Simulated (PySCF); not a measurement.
# CH8B3N3: runs on many settings, part 2 of 2

PySCF 2.14.0. Atoms count from 0.

### 5 Spin-spin couplings: PBE0/def2-SVP

Job settings and geometry (Å):

```
{"job": {"kind": "j", "xc": "PBE0", "basis": "def2-SVP", "grid": 3}, "charge": 0, "multiplicity": 1}
C      2.162547    -0.353548     0.053543
N      0.729273    -0.110980     0.034318
B     -0.159533    -1.219097    -0.020860
N     -1.551509    -0.963522    -0.069111
B     -2.101839     0.340755    -0.067422
N     -1.174669     1.407856    -0.009576
B      0.229191     1.217399     0.041425
H      2.525102    -0.595104    -0.949863
H      2.402155    -1.191723     0.709254
H      2.693676     0.530302     0.404679
H      0.249796    -2.321006    -0.022249
H     -2.178845    -1.752218    -0.104959
H     -3.261079     0.527026    -0.111838
H     -1.527043     2.352714    -0.003883
H      0.958363     2.139137     0.094630
```

Level: PBE0/def2-SVP indirect spin-spin coupling, non-relativistic, gas phase.

The program printed:

```text
coarse grid: 12496 points
cycle   1  E = -281.3287167448  dE =  9.056e-01  |g| = 4.854e-01  |ddm| = 4.088e+00
cycle   2  E = -281.3012493714  dE =  2.747e-02  |g| = 6.159e-01  |ddm| = 9.753e-01
cycle   3  E = -281.3863052573  dE = -8.506e-02  |g| = 5.246e-02  |ddm| = 5.400e-01
cycle   4  E = -281.3868798074  dE = -5.746e-04  |g| = 1.848e-02  |ddm| = 5.699e-02
cycle   5  E = -281.3869625796  dE = -8.277e-05  |g| = 3.195e-03  |ddm| = 1.869e-02
cycle   6  E = -281.3869643957  dE = -1.816e-06  |g| = 1.633e-03  |ddm| = 3.542e-03
final grid: 176432 points
cycle   7  E = -281.4169658347  dE = -3.200e-05  |g| = 8.894e-03  |ddm| = 2.567e-02
cycle   8  E = -281.4169548968  dE =  1.094e-05  |g| = 1.153e-02  |ddm| = 1.653e-02
cycle   9  E = -281.4169845918  dE = -2.970e-05  |g| = 7.877e-04  |ddm| = 8.863e-03
cycle  10  E = -281.4169847381  dE = -1.463e-07  |g| = 1.983e-04  |ddm| = 8.051e-04
cycle  11  E = -281.4169847469  dE = -8.776e-09  |g| = 6.188e-05  |ddm| = 2.047e-04
cycle  12  E = -281.4169847477  dE = -7.815e-10  |g| = 2.311e-05  |ddm| = 6.121e-05
converged SCF energy = -281.4169847477

Indirect spin-spin couplings (Hz)
  i      j    bonds     total        FC       PSO       DSO        SD
  0 C    1 N    1    -29.055   -28.062    -0.278    -0.095    -0.620
  0 C    2 B    2      2.478     2.610    -0.088    -0.028    -0.016
  0 C    3 N    3     -3.129    -3.137    -0.006     0.029    -0.015
  0 C    4 B    4     -0.669    -0.623     0.043    -0.095     0.006
  0 C    5 N    3     -3.265    -3.294     0.013     0.029    -0.013
  0 C    6 B    2      3.164     3.315    -0.110    -0.033    -0.009
  0 C    7 H    1    176.014   174.829     0.472     0.712         -
  0 C    8 H    1    180.053   178.892     0.445     0.717         -
  0 C    9 H    1    181.003   179.851     0.433     0.719         -
  0 C   10 H    3      6.323     6.307    -0.029     0.046         -
  0 C   11 H    4      0.490     0.603     0.252    -0.365         -
  0 C   12 H    5      0.286     0.390     0.183    -0.287         -
  0 C   13 H    4      0.493     0.609     0.250    -0.367         -
  0 C   14 H    3      6.683     6.690    -0.036     0.029         -
  1 N    2 B    1    -55.311   -57.124     2.126    -0.132    -0.181
  1 N    3 N    2      1.087     1.258    -0.128     0.005    -0.047
  1 N    4 B    3     -4.807    -4.553    -0.074    -0.003    -0.177
  1 N    5 N    2      1.102     1.273    -0.130     0.005    -0.046
  1 N    6 B    1    -56.354   -58.171     2.134    -0.132    -0.186
  1 N    7 H    2      2.379     2.520    -0.190     0.043     0.007
  1 N    8 H    2      2.083     2.208    -0.168     0.046    -0.004
  1 N    9 H    2      1.934     2.052    -0.157     0.046    -0.008
  1 N   10 H    2     -2.047    -2.425     0.368     0.027    -0.017
  1 N   11 H    3     -4.273    -4.449    -0.037     0.210     0.004
  1 N   12 H    4      0.569     0.503    -0.060     0.120     0.005
  1 N   13 H    3     -4.282    -4.458    -0.038     0.210     0.004
  1 N   14 H    2     -1.985    -2.372     0.377     0.028    -0.017
  2 B    3 N    1    -53.711   -55.515     2.081    -0.114    -0.163
  2 B    4 B    2     -3.282    -3.211     0.052    -0.068    -0.054
  2 B    5 N    3     -4.422    -4.190    -0.069    -0.001    -0.161
  2 B    6 B    2     -2.206    -2.122     0.014    -0.045    -0.053
  2 B    7 H    3      1.164     1.338    -0.035    -0.124    -0.015
  2 B    8 H    3      3.830     3.963    -0.250     0.126    -0.009
  2 B    9 H    3      7.911     8.114     0.401    -0.610     0.006
  2 B   10 H    1    209.034   208.613    -1.344     1.205     0.559
  2 B   11 H    2     -2.083    -0.925    -0.448    -0.652    -0.059
  2 B   12 H    3      3.900     4.112     0.327    -0.529    -0.011
  2 B   13 H    4     -0.804    -0.535     0.435    -0.673    -0.031
  2 B   14 H    3      2.483     2.689     0.337    -0.533    -0.011
  3 N    4 B    1    -54.483   -56.264     2.053    -0.110    -0.161
  3 N    5 N    2      1.513     1.677    -0.126     0.002    -0.040
  3 N    6 B    3     -4.384    -4.156    -0.068    -0.001    -0.158
  3 N    7 H    4      0.424     0.377    -0.043     0.088     0.001
  3 N    9 H    4     -0.532    -0.592    -0.072     0.128     0.003
  3 N   10 H    2     -2.625    -2.980     0.326     0.057    -0.029
  3 N   11 H    1   -100.362   -97.440    -2.415    -0.356    -0.151
  3 N   12 H    2     -2.715    -3.067     0.309     0.072    -0.028
  3 N   13 H    3     -4.641    -4.822    -0.055     0.234     0.002
  3 N   14 H    4      0.425     0.368    -0.078     0.133     0.002
  4 B    5 N    1    -54.599   -56.401     2.075    -0.110    -0.164
  4 B    6 B    2     -3.301    -3.230     0.052    -0.068    -0.055
  4 B    7 H    5      0.478     0.605     0.192    -0.312    -0.007
  4 B   10 H    3      3.850     4.062     0.332    -0.532    -0.012
  4 B   11 H    2     -2.351    -1.204    -0.402    -0.690    -0.055
  4 B   12 H    1    211.698   211.289    -1.268     1.109     0.567
  4 B   13 H    2     -2.392    -1.235    -0.410    -0.690    -0.056
  4 B   14 H    3      3.830     4.041     0.333    -0.532    -0.012
  5 N    6 B    1    -53.499   -55.274     2.047    -0.114    -0.159
  5 N    7 H    4      0.356     0.303    -0.049     0.099     0.003
  5 N    8 H    4     -0.194    -0.252    -0.064     0.120     0.003
  5 N   10 H    4      0.432     0.374    -0.077     0.133     0.003
  5 N   11 H    3     -4.636    -4.818    -0.055     0.234     0.003
  5 N   12 H    2     -2.669    -3.026     0.313     0.072    -0.028
  5 N   13 H    1   -100.420   -97.490    -2.422    -0.356    -0.152
  5 N   14 H    2     -2.710    -3.059     0.320     0.057    -0.028
  6 B    7 H    3      1.490     1.694     0.118    -0.304    -0.019
  6 B    8 H    3      5.522     5.733     0.331    -0.537    -0.006
  6 B    9 H    3      5.228     5.362    -0.331     0.210    -0.013
  6 B   10 H    3      2.596     2.808     0.334    -0.534    -0.012
  6 B   11 H    4     -0.817    -0.549     0.434    -0.673    -0.030
  6 B   12 H    3      3.879     4.090     0.328    -0.529    -0.010
  6 B   13 H    2     -2.008    -0.868    -0.433    -0.650    -0.057
  6 B   14 H    1    209.648   209.226    -1.333     1.205     0.550
  7 H    8 H    2    -12.893   -12.376     1.963    -2.480         -
  7 H    9 H    2    -12.813   -12.268     1.957    -2.502         -
  7 H   10 H    4     -0.407    -0.409    -0.031     0.033         -
  7 H   11 H    5     -0.361    -0.000     0.761    -1.122         -
  7 H   12 H    6     -0.588    -0.264     0.623    -0.948         -
  7 H   13 H    5     -0.369     0.030     0.851    -1.250         -
  7 H   14 H    4     -0.685    -0.481     0.413    -0.617         -
  8 H    9 H    2    -12.764   -12.169     1.960    -2.555         -
  8 H   11 H    5     -0.347    -0.036     0.653    -0.964         -
  8 H   12 H    6     -0.460    -0.126     0.649    -0.983         -
  8 H   13 H    5     -0.356     0.099     0.986    -1.441         -
  8 H   14 H    4     -0.469    -0.048     0.917    -1.338         -
  9 H   10 H    4     -0.170     0.317     1.082    -1.569         -
  9 H   11 H    5     -0.355     0.119     1.032    -1.507         -
  9 H   12 H    6     -0.377    -0.038     0.660    -0.999         -
  9 H   13 H    5     -0.331    -0.035     0.622    -0.917         -
  9 H   14 H    4      0.209    -0.313    -1.086     1.608         -
 10 H   11 H    3      4.354     4.554     0.080    -0.279         -
 10 H   12 H    4     -0.259     0.210     0.887    -1.356         -
 10 H   13 H    5     -0.478     0.144     1.195    -1.816         -
 10 H   14 H    4      0.155     0.665     0.966    -1.475         -
 11 H   12 H    3      4.110     4.349     0.189    -0.428         -
 11 H   13 H    4      0.723     1.522     1.582    -2.381         -
 11 H   14 H    5     -0.478     0.142     1.194    -1.815         -
 12 H   13 H    3      4.143     4.382     0.182    -0.422         -
 12 H   14 H    4     -0.262     0.205     0.887    -1.354         -
 13 H   14 H    3      4.298     4.493     0.081    -0.275         -
```

It took 25 s on 1 thread of Intel Xeon Platinum 8488C, shared host; peak memory 0.71 GiB.

The basis is not made for couplings: without tight functions at the nuclei these values are rough.

Couplings of 1 Hz or more over one to four bonds, nine at most for each number, with means over like pairs (isotopes 11B, 13C, 1H, 15N):

```tsv
pair	bonds	J (Hz)	Fermi contact (Hz)	dihedral (°)
B4–H12	1	211.7	211.3	–
B2–H10	1	209.3	208.9	–
C0–H7	1	179.0	177.9	–
N3–H11	1	-100.4	-97.5	–
N1–B2	1	-55.8	-57.6	–
N3–B4	1	-54.5	-56.3	–
B2–N3	1	-53.6	-55.4	–
C0–N1	1	-29.1	-28.1	–
H7–H8	2	-12.8	-12.3	–
B2–B4	2	-3.3	-3.2	–
C0–B2	2	2.8	3.0	–
N3–H12	2	-2.7	-3.0	–
N3–H10	2	-2.7	-3.0	–
B4–H11	2	-2.4	-1.2	–
B2–B6	2	-2.2	-2.1	–
N1–H7	2	2.1	2.3	–
B2–H11	2	-2.0	-0.9	–
C0–H10	3	6.5	6.5	2
N1–B4	3	-4.8	-4.6	–
N3–H13	3	-4.6	-4.8	-180
B2–N5	3	-4.4	-4.2	–
H10–H11	3	4.3	4.5	0
N1–H11	3	-4.3	-4.5	-180
B2–H7	3	4.2	4.4	–
H11–H12	3	4.1	4.4	0
B2–H12	3	3.9	4.1	180
```

Means hide unlike values in this fixed geometry: B2–H7 from 1.2 to 7.9 Hz. They hold only if the pairs exchange fast.

The spin-dipole term was solved for some atoms only; pairs without it lack that part.

Quadrupole couplings from the field gradients of the same density:

```tsv
atom	isotope	eQq/h (MHz)	η
B4	11B	3.171	0.11
B2	11B	3.115	0.08
B6	11B	3.083	0.08
N1	14N	2.093	0.25
N5	14N	1.712	0.34
N3	14N	1.702	0.33
```

Joined with the shifts from before (PBE0/6-311+G(2d,p), unscaled), the couplings predict the line list below for 500 MHz. Couplings to quadrupolar nuclei are left out.

1H NMR δ 5.57 (br s, 2H), 5.11 (br, 2H), 4.94 (br, 1H), 3.39 (s, 3H).

### 6 NMR shieldings: PBE0/pcSseg-1

Settings changed since step 5:

```diff
@@ -1,2 +1,2 @@
-{"job": {"kind": "j", "xc": "PBE0", "basis": "def2-SVP", "grid": 3}, "charge": 0, "multiplicity": 1}
+{"job": {"kind": "nmr", "xc": "PBE0", "basis": "pcSseg-1", "pop": true, "grid": 3}, "charge": 0, "multiplicity": 1}
 C      2.162547    -0.353548     0.053543
```

Method: GIAO PBE0/pcSseg-1 NMR shielding, non-relativistic, gas phase.

The program printed:

```text
coarse grid: 12496 points
cycle   1  E = -281.4974309228  dE =  9.499e-01  |g| = 4.987e-01  |ddm| = 3.296e+00
cycle   2  E = -281.4686958674  dE =  2.874e-02  |g| = 6.384e-01  |ddm| = 8.386e-01
cycle   3  E = -281.5570720770  dE = -8.838e-02  |g| = 5.532e-02  |ddm| = 4.792e-01
cycle   4  E = -281.5576755578  dE = -6.035e-04  |g| = 1.979e-02  |ddm| = 4.611e-02
cycle   5  E = -281.5577646676  dE = -8.911e-05  |g| = 3.741e-03  |ddm| = 1.552e-02
cycle   6  E = -281.5577669561  dE = -2.289e-06  |g| = 1.939e-03  |ddm| = 3.188e-03
final grid: 176432 points
cycle   7  E = -281.5877812046  dE = -3.976e-05  |g| = 9.397e-03  |ddm| = 2.395e-02
cycle   8  E = -281.5877692205  dE =  1.198e-05  |g| = 1.224e-02  |ddm| = 1.426e-02
cycle   9  E = -281.5878009197  dE = -3.170e-05  |g| = 8.738e-04  |ddm| = 7.502e-03
cycle  10  E = -281.5878010888  dE = -1.690e-07  |g| = 2.586e-04  |ddm| = 7.422e-04
cycle  11  E = -281.5878011032  dE = -1.441e-08  |g| = 8.455e-05  |ddm| = 2.208e-04
cycle  12  E = -281.5878011046  dE = -1.404e-09  |g| = 2.672e-05  |ddm| = 6.126e-05
cycle  13  E = -281.5878011047  dE = -1.382e-10  |g| = 7.288e-06  |ddm| = 2.196e-05
converged SCF energy = -281.5878011047

GIAO shielding tensors (ppm)
atom      isotropic    diamagn.    paramagn.     s11        s22        s33       span
  0 C      144.790     242.131     -97.341    117.361    131.881    185.128     67.767
  1 N      120.018     328.034    -208.015    -39.712    148.832    250.936    290.648
  2 B       71.735     198.603    -126.868     44.661     61.327    109.216     64.555
  3 N      121.219     324.535    -203.315    -24.951    153.066    235.544    260.495
  4 B       74.672     197.287    -122.615     46.783     59.190    118.044     71.261
  5 N      121.631     324.591    -202.960    -23.134    153.358    234.669    257.803
  6 B       72.169     198.538    -126.369     45.442     63.943    107.123     61.680
  7 H       28.159      28.199      -0.040     23.969     25.879     34.630     10.661
  8 H       28.259      28.482      -0.224     23.956     27.007     33.814      9.858
  9 H       28.424      28.699      -0.275     24.256     27.677     33.340      9.084
 10 H       26.820      31.785      -4.965     24.008     27.779     28.674      4.666
 11 H       25.743      30.696      -4.953     21.462     25.659     30.108      8.646
 12 H       27.028      29.471      -2.443     24.341     27.515     29.227      4.886
 13 H       25.809      30.708      -4.899     21.523     25.686     30.218      8.695
 14 H       26.916      31.889      -4.973     24.211     27.937     28.602      4.391
```

It took 20 s on 1 thread of Intel Xeon Platinum 8488C, shared host; peak memory 0.8 GiB.

In short: δ C0 42.1, N1 147.7, N3 146.3, B2 28.1, H11 5.94, H10 4.85 ppm (means over like atoms).

### 7 Comparing the runs: NMR shifts

Shifts (ppm) of some atoms, chosen among heavy atoms and hydrogens apart, means over like atoms, with basis size and wall time:

```tsv
run	C0	H11	H10	N1	N3	B2	B4	functions	time
PBE0/6-311+G(2d,p)	40.7	5.57	5.11	140.8	137.7	27.2	24.4	237	53 s
PBE0/pcSseg-1	42.1	5.94	4.85	147.7	146.3	28.1	25.4	159	20 s
```

### 8 What came out

The summary covers parts 1 to 2.

| quantity | value |
| --- | --- |
| 13C shifts against TMS (PBE0/6-311+G(2d,p)) | 40.7 ppm |
| 1H shifts against TMS (PBE0/6-311+G(2d,p), means over atoms taken as alike) | 5.57, 5.11, 4.94, 3.39 ppm |
| 15N shifts against NH3 (PBE0/6-311+G(2d,p), means over atoms taken as alike) | 140.8, 137.7 ppm |
| 11B shifts against BF3·OEt2 (PBE0/6-311+G(2d,p), means over atoms taken as alike) | 27.2, 24.4 ppm |
| lowest singlet (PBE/def2-SVPD) | 5.97 eV (208 nm), f = 0.014 |
| brightest single state of those computed | state 10, 7.12 eV, f = 0.268 |
| largest coupling of the table (PBE0/def2-SVP) | 1J(B,H) B4–H12, 211.7 Hz |
| range of the shift of N3 (with its like atoms) | 137.7 to 146.3 ppm |
| property runs in this session | 5, of which 1 failed and 0 gave unsound results |

What this shows: Single values in the summary come from the first sound run of each kind (PBE0/6-311+G(2d,p); PBE0/def2-SVP; PBE/def2-SVPD), which need not be the best level. At PBE0/6-311+G(2d,p): The widest tensor belongs to N1: span 284 ppm, with a paramagnetic part of -189 ppm. The first singlet state (HOMO→LUMO 0.53, HOMO→LUMO+1 0.21) lies at 5.97 eV and is weak; of the 12 states computed, the strongest absorption comes from state 10 at 7.12 eV. At PBE/def2-SVPD, states above −ε(HOMO) (6.38 eV) lie where TDDFT describes them poorly and they hang on the basis; the brightest is among them. Of the pairs tabulated at PBE0/def2-SVP, B4–H12 couples most strongly (211.7 Hz; Fermi contact 211.3 Hz). Couplings across rotatable bonds belong to this one conformer; where others are populated, the observed values are averages. Across the 2 runs the shift of N3 (with its like atoms) moves most, between 137.7 (PBE0/6-311+G(2d,p)) and 146.3 ppm (PBE0/pcSseg-1). Part of that comes from the computed reference. Couplings from bases without tight functions are rough.
